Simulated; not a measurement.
# Ba2As3: a trial structure relaxed, part 3 of 3

Where does Ba2As3 go from the start given, tetradymite type (R-3m, No. 166)?

DFT PBE, scalar-relativistic, plane waves, PAW. The steps go on from the part before.

### 4 Full relaxation

File input.yaml:

```yaml
crystal:
  lattice:
    - [2.2971704563, 1.3262719813, 8.9371222583]
    - [-2.2971704563, 1.3262719813, 8.9371222583]
    - [0.0, -2.6525439627, 8.9371222583]
  atoms:
    - { symbol: Ba, position: [0.4049228576, 0.4049228576, 0.4049228576] }
    - { symbol: Ba, position: [0.5950771424, 0.5950771424, 0.5950771424] }
    - { symbol: As, position: [0.0, 0.0, 0.0] }
    - { symbol: As, position: [0.1716554523, 0.1716554523, 0.1716554523] }
    - { symbol: As, position: [0.8283445477, 0.8283445477, 0.8283445477] }
basis:
  ecutwfc: 420
kpoints:
  mp_grid: { grid: [12, 12, 12] }
hamiltonian:
  xc: pbe
scf:
  occupations: { method: gaussian, width: 0.1 }
output:
  forces: true
  stress: true
  eigenvalues: true
relax:
  adjacent_minimum: "off"
  f_tol: 0.01
  max_steps: 80
  cell: { stress_tol: 0.05 }
```

Launch:

```sh
$ dft run input.yaml --threads 1 --pin off --max-ram 2560MiB --backend cpu --events-out ev --progress --plain --runs-dir out
```

The program printed:

```text
Warning: RAYON_NUM_THREADS=1 ignored (pool sized by the plan → 1); use --threads N
basis.fft_grid_basis auto: the FFT boxes are laid along the combinations [[1, 0, -1], [0, 1, -1], [0, 0, 1]] of the cell's own vectors, 4.594, 4.594 and 9.322 Å long. The dense box has 32×32×64 points. Along the cell's own vectors, as sized, it would have 64×64×64, 4.00 times as many. Of the 12 symmetry operations that the crystal satisfies within crystal.symmetry.tolerance (time reversal apart; of a slab, those that keep its plane) the dense box along the cell's own vectors carries 12, and the one as laid loses 8 of those. basis.fft_grid_basis: typed keeps the cell's own vectors: state it where this run's energies or levels are differenced outside the engine with another run's, or held beside a run that keeps those vectors.
Engine: dft, aarch64-unknown-linux-gnu
Pseudopotentials: kind: paw
Pseudopotential: Ba, paw, valence charge 10, recommended cutoff 420 eV (normal), Ba.paw
Pseudopotential: As, paw, valence charge 15, recommended cutoff 420 eV (normal), As.paw
Functional definition: PBE
  parameter kappa = 0.804
  parameter beta = 0.06672455060314922
  exchange = pbe_x(kappa = kappa, mu = beta*pi^2/3)
  correlation = pbe_c(beta = beta)
Crystal: 5 atoms, lattice volume = 163.371 Å³
Basis set: ecut = 420 eV, 3215 PW (Γ), FFT grids on a1−a3, a2−a3, a3, exchange–correlation on 64×64×128 points (8 copies of the dense FFT grid, shifted against one another)
Bands: 39, of which v1, the nominal top of the filled ones, is band 33 counted from 1 (32 counted from 0)
Symmetry: 12 space group operations
Space group: R-3m (ITA 166), of the structure as read, at distance tolerance 5.5e-5 Å
k-points: 189 of 1728
Non-local potential: Ba, projectors of the file, l = 0: 3, l = 1: 2, l = 2: 2, l = 3: 2
Non-local potential: As, projectors of the file, l = 0: 2, l = 1: 2, l = 2: 3, l = 3: 1
PAW form: soft (Blöchl's): semilocal exchange-correlation on the pseudo side does not see the compensation charge
PAW one-centre angular grid: Ba, 194 points (default); XC on 64 Gauss nodes
PAW one-centre angular grid: As, 590 points (default); XC on 64 Gauss nodes
Initial density: superposition of atomic densities (neutral atoms: chi_scale 0, normalization atom), corrected by the library's trained network
Initial wavefunctions: pseudopotential atomic-orbital guess
Functional: x = pbe(κ = 0.804, μ = 0.2195149727645171), c = pbe(β = 0.06672455060314922)
SCF iter   1: F=—  HF=-26471.592114 eV  |F-HF|=—  |Δ(HF+E_count)|=         —  Δρ=4.14e-3  dr2=2.64e-1  ethr=1.77e-3  ⟨swp⟩=8.5  Hψ=33757  notcnv=0
preconditioner: auto → Kerker (q_TF=auto, 2.340 Å⁻¹)  [metal: Δε(μ)=0.001 eV  Ē_g=10.213 eV  σ=0.100 eV  W_gap=0.00  n_scr=36 (ndim 8)  ℏωp=16.2 eV  f_vac=0.006  D(μ)=4.61/eV (n_scr^D=30)]
SCF iter   2: F=—  HF=-26471.573551 eV  |F-HF|=—  |Δ(HF+E_count)|=   1.86e-2  Δρ=1.44e-3  dr2=3.83e-2  ethr=4.06e-4  ⟨swp⟩=1.0  Hψ=8890  notcnv=0
SCF iter   3: F=—  HF=-26471.570407 eV  |F-HF|=—  |Δ(HF+E_count)|=   3.14e-3  Δρ=7.82e-4  dr2=6.02e-3  ethr=5.89e-5  ⟨swp⟩=1.0  Hψ=7053  notcnv=0
SCF iter   4: F=—  HF=-26471.569857 eV  |F-HF|=—  |Δ(HF+E_count)|=   5.51e-4  Δρ=4.59e-4  dr2=1.24e-3  ethr=9.26e-6  ⟨swp⟩=1.1  Hψ=7072  notcnv=0
SCF iter   5: F=—  HF=-26471.569747 eV  |F-HF|=—  |Δ(HF+E_count)|=   1.10e-4  Δρ=1.77e-4  dr2=2.10e-4  ethr=1.90e-6  ⟨swp⟩=2.1  Hψ=9372  notcnv=0
SCF iter   6: F=—  HF=-26471.569755 eV  |F-HF|=—  |Δ(HF+E_count)|=   8.06e-6  Δρ=7.20e-5  dr2=2.48e-5  ethr=3.23e-7  ⟨swp⟩=2.6  Hψ=9974  notcnv=0
SCF iter   7: F=—  HF=-26471.569837 eV  |F-HF|=—  |Δ(HF+E_count)|=   8.17e-5  Δρ=2.70e-5  dr2=2.55e-6  ethr=3.81e-8  ⟨swp⟩=2.0  Hψ=13199  notcnv=0  defer=23
SCF iter   8: F=—  HF=-26471.569838 eV  |F-HF|=—  |Δ(HF+E_count)|=   6.72e-7  Δρ=2.05e-5  dr2=3.75e-6  ethr=3.93e-9  ⟨swp⟩=2.0  Hψ=13251  notcnv=0  defer=24
SCF iter   9: F=-26471.569837 eV  HF=-26471.569837 eV  |F-HF|=8.33e-9  |Δ(HF+E_count)|=   5.18e-7  Δρ=5.30e-6  dr2=9.06e-8  ethr=1.54e-10  ⟨swp⟩=9.6  Hψ=39708  notcnv=0
SCF 1 converged in 9 iterations: F = -26471.569837 eV  dr2 = 9.06e-8
relax step   1: F+E_penalty+E_count = -26471.56983703 eV  Δ(F+E_penalty+E_count) = +0.000e0 eV  max|allowed force component| = 9.259e-2 eV/Å  Δτ_max = 0.0000 Å  P = -0.014 GPa  Ω = 163.371 Å³  (9 SCF iters, dr2 threshold 1.00e-7 eV, accepted)
Crystal: 5 atoms, lattice volume = 163.021 Å³
Basis set: ecut = 420 eV, 3203 PW (Γ), FFT grids on a1−a3, a2−a3, a3, exchange–correlation on 64×64×128 points (8 copies of the dense FFT grid, shifted against one another)
Initial density: handed on by an earlier stage of this run
Initial wavefunctions: those handed on with the density
iter 1 solved again at ethr=3.20e-4 eV; its pass at ethr=3.10e-3 eV (dr2=2.08e-1 eV) is discarded
SCF iter   1: F=—  HF=-26471.591397 eV  |F-HF|=—  |Δ(HF+E_count)|=         —  Δρ=3.91e-3  dr2=2.12e-1  ethr=3.20e-4  ⟨swp⟩=1.0  Hψ=30583  notcnv=0
preconditioner: auto → Kerker (q_TF=auto, 2.341 Å⁻¹)  [metal: Δε(μ)=0.005 eV  Ē_g=10.198 eV  σ=0.100 eV  W_gap=0.03  n_scr=36 (ndim 8)  ℏωp=16.2 eV  f_vac=0.003  D(μ)=4.18/eV (n_scr^D=30)]
SCF iter   2: F=—  HF=-26471.576116 eV  |F-HF|=—  |Δ(HF+E_count)|=   1.53e-2  Δρ=1.27e-3  dr2=3.37e-2  ethr=3.20e-4  ⟨swp⟩=1.0  Hψ=7371  notcnv=0
SCF iter   3: F=—  HF=-26471.573139 eV  |F-HF|=—  |Δ(HF+E_count)|=   2.98e-3  Δρ=5.94e-4  dr2=4.22e-3  ethr=5.19e-5  ⟨swp⟩=1.0  Hψ=7371  notcnv=0
SCF iter   4: F=—  HF=-26471.572656 eV  |F-HF|=—  |Δ(HF+E_count)|=   4.83e-4  Δρ=3.84e-4  dr2=9.13e-4  ethr=6.48e-6  ⟨swp⟩=1.0  Hψ=7374  notcnv=0
SCF iter   5: F=—  HF=-26471.572468 eV  |F-HF|=—  |Δ(HF+E_count)|=   1.88e-4  Δρ=1.49e-4  dr2=1.53e-4  ethr=1.41e-6  ⟨swp⟩=2.0  Hψ=10159  notcnv=0
SCF iter   6: F=—  HF=-26471.572557 eV  |F-HF|=—  |Δ(HF+E_count)|=   8.94e-5  Δρ=8.55e-5  dr2=5.44e-5  ethr=2.36e-7  ⟨swp⟩=2.0  Hψ=13479  notcnv=0
SCF iter   7: F=—  HF=-26471.572550 eV  |F-HF|=—  |Δ(HF+E_count)|=   7.41e-6  Δρ=4.73e-5  dr2=1.65e-5  ethr=8.36e-8  ⟨swp⟩=2.0  Hψ=9257  notcnv=0
SCF iter   8: F=—  HF=-26471.572550 eV  |F-HF|=—  |Δ(HF+E_count)|=   2.93e-7  Δρ=1.53e-5  dr2=2.33e-6  ethr=2.53e-8  ⟨swp⟩=2.0  Hψ=8153  notcnv=0
SCF iter   9: F=-26471.572550 eV  HF=-26471.572550 eV  |F-HF|=3.72e-8  |Δ(HF+E_count)|=   9.96e-8  Δρ=5.14e-6  dr2=1.22e-7  ethr=7.69e-10  ⟨swp⟩=6.5  Hψ=32938  notcnv=0
SCF 2 converged in 9 iterations: F = -26471.572550 eV  dr2 = 1.22e-7
relax step   2: F+E_penalty+E_count = -26471.57255029 eV  Δ(F+E_penalty+E_count) = -2.713e-3 eV  max|allowed force component| = 1.011e-2 eV/Å  Δτ_max = 0.0283 Å  P = +0.100 GPa  Ω = 163.021 Å³  energy of the carried Pulay correction = +2.002e-5 eV  (9 SCF iters, dr2 threshold 5.00e-7 eV, accepted)
Crystal: 5 atoms, lattice volume = 163.383 Å³
iter 1 solved again at ethr=9.82e-6 eV; its pass at ethr=3.10e-3 eV (dr2=6.39e-3 eV) is discarded
SCF iter   1: F=—  HF=-26471.573105 eV  |F-HF|=—  |Δ(HF+E_count)|=         —  Δρ=6.51e-4  dr2=6.43e-3  ethr=9.82e-6  ⟨swp⟩=1.0  Hψ=28963  notcnv=0
preconditioner: auto → Kerker (q_TF=auto, 2.340 Å⁻¹)  [metal: Δε(μ)=0.006 eV  Ē_g=10.172 eV  σ=0.100 eV  W_gap=0.04  n_scr=36 (ndim 8)  ℏωp=16.2 eV  f_vac=0.004  D(μ)=6.84/eV (n_scr^D=48)]
SCF iter   2: F=—  HF=-26471.572697 eV  |F-HF|=—  |Δ(HF+E_count)|=   4.08e-4  Δρ=1.59e-4  dr2=5.44e-4  ethr=9.82e-6  ⟨swp⟩=1.0  Hψ=7371  notcnv=0
SCF iter   3: F=—  HF=-26471.572647 eV  |F-HF|=—  |Δ(HF+E_count)|=   5.00e-5  Δρ=9.57e-5  dr2=1.36e-4  ethr=8.36e-7  ⟨swp⟩=1.0  Hψ=7371  notcnv=0
SCF iter   4: F=—  HF=-26471.572632 eV  |F-HF|=—  |Δ(HF+E_count)|=   1.55e-5  Δρ=5.68e-5  dr2=2.34e-5  ethr=2.10e-7  ⟨swp⟩=1.0  Hψ=7371  notcnv=0
SCF iter   5: F=—  HF=-26471.572705 eV  |F-HF|=—  |Δ(HF+E_count)|=   7.29e-5  Δρ=2.21e-5  dr2=1.29e-6  ethr=3.59e-8  ⟨swp⟩=2.0  Hψ=9956  notcnv=0
SCF iter   6: F=—  HF=-26471.572705 eV  |F-HF|=—  |Δ(HF+E_count)|=   2.91e-7  Δρ=7.00e-6  dr2=1.75e-7  ethr=1.98e-9  ⟨swp⟩=2.2  Hψ=12629  notcnv=0
SCF iter   7: F=-26471.572705 eV  HF=-26471.572705 eV  |F-HF|=1.60e-8  |Δ(HF+E_count)|=   1.64e-9  Δρ=2.75e-6  dr2=2.46e-8  ethr=5.53e-11  ⟨swp⟩=6.7  Hψ=34114  notcnv=0
SCF 3 converged in 7 iterations: F = -26471.572705 eV  dr2 = 2.46e-8
relax step   3: F+E_penalty+E_count = -26471.57270485 eV  Δ(F+E_penalty+E_count) = -1.546e-4 eV  max|allowed force component| = 4.178e-3 eV/Å  Δτ_max = 0.0029 Å  P = +0.013 GPa  Ω = 163.383 Å³  energy of the carried Pulay correction = -6.929e-7 eV  (7 SCF iters, dr2 threshold 3.60e-8 eV, accepted)
Initial wavefunctions: pseudopotential atomic-orbital guess (no wavefunctions were taken with the density)
iter 1 solved again at ethr=7.64e-7 eV; its pass at ethr=3.10e-3 eV (dr2=4.97e-4 eV) is discarded
SCF iter   1: F=—  HF=-26471.572626 eV  |F-HF|=—  |Δ(HF+E_count)|=         —  Δρ=3.83e-6  dr2=2.88e-8  ethr=7.64e-7  ⟨swp⟩=2.8  Hψ=49567  notcnv=0
eigensolver tolerance schedule: the retry pair's looser diagonalisation over-reported the residual by 17247.15 of it (diagonalisation noise at an unbounded share of the residual, at the tolerance the schedule requests for it); recorded, not acted on — ethr = c·dr2/N_el stays at c = 1.0e-1
preconditioner: auto → Kerker (q_TF=auto, 2.340 Å⁻¹)  [metal: Δε(μ)=0.005 eV  Ē_g=10.175 eV  σ=0.100 eV  W_gap=0.03  n_scr=36 (ndim 8)  ℏωp=16.2 eV  f_vac=0.004  D(μ)=6.47/eV (n_scr^D=42)]
SCF iter   2: F=—  HF=-26471.572706 eV  |F-HF|=—  |Δ(HF+E_count)|=   8.05e-5  Δρ=2.34e-6  dr2=1.50e-8  ethr=4.43e-11  ⟨swp⟩=3.0  Hψ=19706  notcnv=0
SCF iter   3: F=—  HF=-26471.572706 eV  |F-HF|=—  |Δ(HF+E_count)|=   1.12e-8  Δρ=1.67e-6  dr2=9.41e-9  ethr=2.31e-11  ⟨swp⟩=2.0  Hψ=8316  notcnv=0
SCF iter   4: F=—  HF=-26471.572706 eV  |F-HF|=—  |Δ(HF+E_count)|=   7.74e-9  Δρ=7.64e-7  dr2=2.53e-9  ethr=1.45e-11  ⟨swp⟩=2.0  Hψ=10209  notcnv=0
SCF iter   5: F=—  HF=-26471.572706 eV  |F-HF|=—  |Δ(HF+E_count)|=  4.58e-10  Δρ=3.92e-7  dr2=8.29e-10  ethr=3.90e-12  ⟨swp⟩=2.0  Hψ=11647  notcnv=0
SCF iter   6: F=—  HF=-26471.572706 eV  |F-HF|=—  |Δ(HF+E_count)|=  3.64e-10  Δρ=2.24e-7  dr2=2.62e-10  ethr=1.28e-12  ⟨swp⟩=1.9  Hψ=7605  notcnv=0
SCF iter   7: F=-26471.572706 eV  HF=-26471.572706 eV  |F-HF|=2.18e-11  |Δ(HF+E_count)|=  4.37e-11  Δρ=6.18e-8  dr2=3.14e-11  ethr=1.00e-12  ⟨swp⟩=3.6  Hψ=30566  notcnv=0
SCF 4 converged in 7 iterations: F = -26471.572706 eV  dr2 = 3.14e-11
relax step   4: F+E_penalty+E_count = -26471.57270615 eV  Δ(F+E_penalty+E_count) = -1.295e-6 eV  max|allowed force component| = 4.300e-3 eV/Å  Δτ_max = 0.0000 Å  P = +0.013 GPa  Ω = 163.383 Å³  stress off target by 3.21e-2 GPa  SCF on the basis re-selected at this cell (its energy is not comparable with the rows above)  (7 SCF iters)
basis re-selected at this cell: Δ(F+E_penalty+E_count) = -1.295e-6 eV, ΔP = -0.000 GPa vs the last step (what re-selecting the basis moved, of the pressure what is left beyond the Pulay correction that the steps carried, after the strain that the cell walked since its last selection, with what the two solves' SCF thresholds leave and, on support functions, any second-order correction that the steps lacked; it is no measure of the basis error at this ecutwfc). This SCF's stress stands 3.21e-2 GPa from its target on what of the cell is left free (relax.cell.stress_tol is 5.00e-2 GPa) and its largest allowed force component is 4.30e-3 eV/Å (relax.f_tol is 1.00e-2 eV/Å): within both
SCF converged after 7 iterations
Free energy (F): -26471.572706 eV
Harris-Foulkes:  -26471.572706 eV  (|F-HF|=2.18e-11)
Internal energy: -26471.540364 eV  (E = F + TS)
E sigma→0 (E₀):  -26471.556535 eV
Entropy (-TS):   -0.032342 eV (-6.468 meV/atom)
Fermi energy:    7.807400 eV
--- Per-component energies (eV) ---
  E_band       = -874.479731
  E_kinetic    = 645.008365
  E_local      = -7154.440150  (includes V_loc(G=0)·N_el)
  E_nonlocal   = -1898.826580
  E_hartree    = 3708.095060
  E_xc         = -574.307492
  E_vxc        = -509.538979  (∫ρ·V_xc dr)
  E_paw        = -15955.542905  (= ΣΔE_a)
  E_vpaw       = 627.127686  (= ΣTr[D̂ρ^β])
  E_aug_tail   = 0.000021  (compensation charges beyond the density's cutoff)
  E_ewald      = -5241.526683
  E_smearing   = -0.032342  (= −TS)
  E_closure    = -0.000000  (closes the sum)
  Σ components = -26471.572706   (vs F -26471.572706, Δ=0.00e0)
--- Forces (eV/Å), atoms counted from 1 ---
  atom   1  Ba     0.00000000     0.00000000    -0.00430045
  atom   2  Ba     0.00000000    -0.00000000     0.00430045
  atom   3  As    -0.00000000     0.00000000    -0.00000000
  atom   4  As    -0.00000000     0.00000000    -0.00400241
  atom   5  As     0.00000000    -0.00000000     0.00400241
  max |Σ_I F_I| component: 8.67e-19 eV/Å
--- Stress (GPa, compression-positive) ---
        0.003077       0.000000      -0.000000
        0.000000       0.003077      -0.000000
       -0.000000      -0.000000       0.032085
  P = ⅓ Tr σ = 0.0127 GPa (0.127 kbar)
--- Band table (eV; the first three rows and the last of 189) ---
  k-point 0: bands = ["-27.8808", "-27.8808", "-27.8468", "-27.8468", "-27.7499", "-27.7499", "-27.7306", "-27.7306", "-27.7227", "-27.6821", "-25.6715", "-25.6715", "-25.6642", "-25.6642", "-25.6595", "-19.2701", "-19.2519", "-5.4377", "-4.4759", "-4.3801", "-4.3801", "-4.3723", "-4.3723", "-4.1531", "-0.5269", "0.7260", "4.4967", "4.6815", "4.6815", "7.2933", "7.6253", "7.6253", "8.5281", "8.5281", "8.7237", "9.8715", "11.0154", "11.2666", "11.2666"]
  k-point 1: bands = ["-27.8824", "-27.8813", "-27.8466", "-27.8452", "-27.7500", "-27.7500", "-27.7309", "-27.7305", "-27.7217", "-27.6825", "-25.6715", "-25.6715", "-25.6642", "-25.6642", "-25.6595", "-19.2683", "-19.2507", "-5.3979", "-4.4902", "-4.4498", "-4.3997", "-4.3895", "-4.3736", "-4.0688", "-0.5222", "0.5105", "4.4450", "4.5991", "4.9834", "7.2883", "7.5298", "7.6784", "8.3938", "8.6476", "8.7792", "9.8298", "10.9623", "11.2837", "11.2939"]
  k-point 2: bands = ["-27.8860", "-27.8827", "-27.8460", "-27.8413", "-27.7504", "-27.7499", "-27.7319", "-27.7303", "-27.7187", "-27.6837", "-25.6716", "-25.6715", "-25.6642", "-25.6642", "-25.6595", "-19.2635", "-19.2474", "-5.2841", "-4.6198", "-4.4843", "-4.4402", "-4.4097", "-4.3823", "-3.9325", "-0.5137", "-0.0130", "4.4013", "4.5404", "5.4577", "7.2421", "7.3288", "7.7532", "8.2301", "8.7146", "9.0281", "9.9427", "10.6457", "11.2909", "11.7970"]
  k-point 188: bands = ["-27.8808", "-27.8808", "-27.8468", "-27.8468", "-27.7499", "-27.7499", "-27.7306", "-27.7306", "-27.7227", "-27.6821", "-25.6715", "-25.6715", "-25.6642", "-25.6642", "-25.6595", "-19.2681", "-19.2539", "-5.3246", "-4.8252", "-4.3864", "-4.3864", "-4.3659", "-4.3659", "-3.8833", "-0.5939", "0.7316", "4.6773", "4.6773", "4.7781", "6.5441", "7.8114", "7.8114", "8.2763", "8.2763", "9.0137", "10.7676", "10.7676", "10.7822", "11.2104"]
--- Relaxed structure (3 steps of the walk, 3 accepted, 1 SCFs on fresh bases) ---
  F+E_penalty+E_count = -26471.57270615 eV   max|allowed force component| = 4.300e-3 eV/Å   (the final SCF, on the basis selected at the relaxed cell)
  cell:  # Å, volume = 163.3830 Å³
    - [2.300866785560058, 1.328406057995953, 8.909091465067272]
    - [-2.300866785560058, 1.328406057995953, 8.909091465067272]
    - [-2.8274960922124056e-33, -2.6568121160417504, 8.90909146505984]
  atoms:
    - { symbol: Ba, position: [0.403973517129374, 0.403973517129374, 0.4039735171293739] }
    - { symbol: Ba, position: [0.596026482870626, 0.596026482870626, 0.596026482870626] }
    - { symbol: As, position: [-2.9115470715809597e-20, -2.9115470715809597e-20, -2.911547071627193e-20] }
    - { symbol: As, position: [0.17192864639118863, 0.17192864639118863, 0.17192864639118857] }
    - { symbol: As, position: [0.8280713536088117, 0.8280713536088117, 0.8280713536088115] }
```

It took 5 min on 1 thread of Arm Neoverse V1, shared host; peak memory 1 GiB.

Relaxation path:

| step | energy from step 1 (eV/cell) | largest force component (eV/Å) | pressure (GPa) | volume (Å³) |
| --- | --- | --- | --- | --- |
| 1 | 0.0000 | 0.0926 | -0.01 | 163.37 |
| 2 | -0.0027 | 0.0101 | 0.10 | 163.02 |
| 3 | -0.0029 | 0.0042 | 0.01 | 163.38 |
| 4 | -0.0029 | 0.0043 | 0.01 | 163.38 |

Step 1 is the start. Step 4 repeats the geometry before it on a plane-wave basis chosen anew for that cell, so its energy need not be comparable with the rows above.

Lengths and angles in the start's conventional setting:

|  | before | after | change |
| --- | --- | --- | --- |
| a (Å) | 4.594 | 4.602 | +0.2 % |
| b (Å) | 4.594 | 4.602 | +0.2 % |
| c (Å) | 26.811 | 26.727 | -0.3 % |
| volume (Å³/atom) | 32.67 | 32.68 | 0.0 % |
| shortest distance (Å) | 2.666 | 2.672 | +0.2 % |
| space group (0.01 Å) | R-3m | R-3m | same |

Forces and stress were held to the start's 12 operations: a distortion of lower symmetry was not tested.

### 5 Changing settings: chi_scale 0.3, dr2_threshold 1.0e-11, ecutwfc left out

File input.yaml:

```yaml
crystal:
  lattice:
    - [2.3008667856, 1.328406058, 8.9090914651]
    - [-2.3008667856, 1.328406058, 8.9090914651]
    - [0.0, -2.656812116, 8.9090914651]
  atoms:
    - { symbol: Ba, position: [0.4039735171, 0.4039735171, 0.4039735171] }
    - { symbol: Ba, position: [0.5960264829, 0.5960264829, 0.5960264829] }
    - { symbol: As, position: [0.0, 0.0, 0.0] }
    - { symbol: As, position: [0.1719286464, 0.1719286464, 0.1719286464] }
    - { symbol: As, position: [0.8280713536, 0.8280713536, 0.8280713536] }
kpoints:
  mp_grid: { grid: [12, 12, 12] }
hamiltonian:
  xc: pbe
scf:
  occupations: { method: gaussian, width: 0.1 }
  initial_density: { chi_scale: 0.3 }
  convergence: { dr2_threshold: 1.0e-11 }
output:
  forces: true
  eigenvalues: true
  stress: true
```

Launch:

```sh
$ dft run input.yaml --threads 1 --pin off --max-ram 2560MiB --backend cpu --events-out ev --progress --plain --runs-dir out
```

The program printed, cut to the lines that bear on the results:

```text
Warning: RAYON_NUM_THREADS=1 ignored (pool sized by the plan → 1); use --threads N
[...]
[... 4 set-up lines as earlier in the session ...]
[...]
Crystal: 5 atoms, lattice volume = 163.383 Å³
[...]
  atom   2  Ba     0.00000000    -0.00000000     0.00430794
  atom   3  As     0.00000000     0.00000000     0.00000000
  atom   4  As     0.00000000    -0.00000000    -0.00400428
  atom   5  As     0.00000000     0.00000000     0.00400428
[...]
--- Stress (GPa, compression-positive) ---
        0.003076       0.000000      -0.000000
        0.000000       0.003076      -0.000000
        0.000000      -0.000000       0.032081
  P = ⅓ Tr σ = 0.0127 GPa (0.127 kbar)
--- Band table (eV; the first three rows and the last of 189) ---
[...]
```

Wall time 2.8 min (1 thread of Arm Neoverse V1, shared host); peak memory 0.95 GiB.

```
    run     ending  energy change  pressure (GPa)  gap (eV)  force (eV/Å)  cycles     time
 step 4  converged              0             0.0      0.00          0.00       -    5 min
variant  converged   0.0 meV/atom             0.0      0.00          0.00      19  2.8 min
```

Same state: the changed start and convergence setting leaves the energy within 0.5 meV/atom.

### 6 Results

What follows sums up all 3 parts. Changes of volume or cell count from the first structure of part 1.

Formation energies count from the elements, computed with the same settings in runs not shown here.

```
                          quantity                                                                        value
               cell (conventional)  a = 4.602 Å, b = 4.602 Å, c = 26.727 Å, α = 90.00°, β = 90.00°, γ = 120.00°
                       space group                                                               R-3m (No. 166)
                            volume                                                                32.68 Å³/atom
                   gap on the mesh                                                                 none (metal)
formation energy from the elements                                                               -0.814 eV/atom
```

What this shows: The space group stayed R-3m, and from the first guess the volume went from 27.94 to 32.68 Å³/atom. With -0.81 eV/atom it lies under the elements, which doesn't yet make it stable against other compounds of them.
